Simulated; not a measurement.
What does this script print? It uses an electronic-structure code through its Python package.

`run_bend.py`:
```python
"""Bending curve of C2H5AlO."""

import dft as az
from ase import Atoms


def main() -> None:
    atoms = Atoms(["C", "C", "O", "Al", "H", "H", "H", "H", "H"], positions=[
        [0.9726, 1.6932, -0.1166],
        [0.2188, 0.6697, 0.2336],
        [0.0555, -0.4008, -0.6541],
        [-0.8105, -1.9114, -0.1867],
        [1.0329, 2.5686, 0.5309],
        [1.3953, 1.7963, -1.1033],
        [-0.2155, 0.6505, 1.2172],
        [-0.9725, -3.1136, -1.2259],
        [-1.588, -1.9987, 1.2877],
    ])

    # relax first, so that the scan starts from a minimum
    first = (
        az.Crystal.molecule_from_ase(atoms).calculation()
        .basis(gaussian="def2-SVP")
        .functional("HF")
        .relax(force_tolerance=0.02, max_steps=80)
    )
    atoms.positions = first.run(threads=1).report["positions_ang"]

    rows = []
    for angle in [85, 95, 105, 115, 125, 140, 160]:
        bent = atoms.copy()
        bent.set_angle(1, 2, 3, angle, indices=[3, 7, 8])
        base = (
            az.Crystal.molecule_from_ase(bent).calculation()
            .basis(gaussian="def2-SVP")
            .functional("HF")
        )
        rows.append((angle, base.run(threads=1).report["free_energy_ev"]))
    floor = min(e for _, e in rows)
    for angle, e in rows:
        print(f"angle C1-O2-Al3 = {angle:3d} deg   {1000 * (e - floor):9.1f} meV")


if __name__ == "__main__":
    main()
```

```console
$ python run_bend.py
angle C1-O2-Al3 =  85 deg      2534.4 meV
angle C1-O2-Al3 =  95 deg      1245.8 meV
angle C1-O2-Al3 = 105 deg       580.5 meV
angle C1-O2-Al3 = 115 deg       244.9 meV
angle C1-O2-Al3 = 125 deg        82.8 meV
angle C1-O2-Al3 = 140 deg         0.0 meV
angle C1-O2-Al3 = 160 deg         7.8 meV
```

The scan is rigid, and the energies are electronic, in a modest basis. The zero is the lowest point of the grid, which needn't be the minimum. The whole script took 19 s on 1 thread of Arm Neoverse V1, with other jobs on the host, peak memory 0.22 GiB.
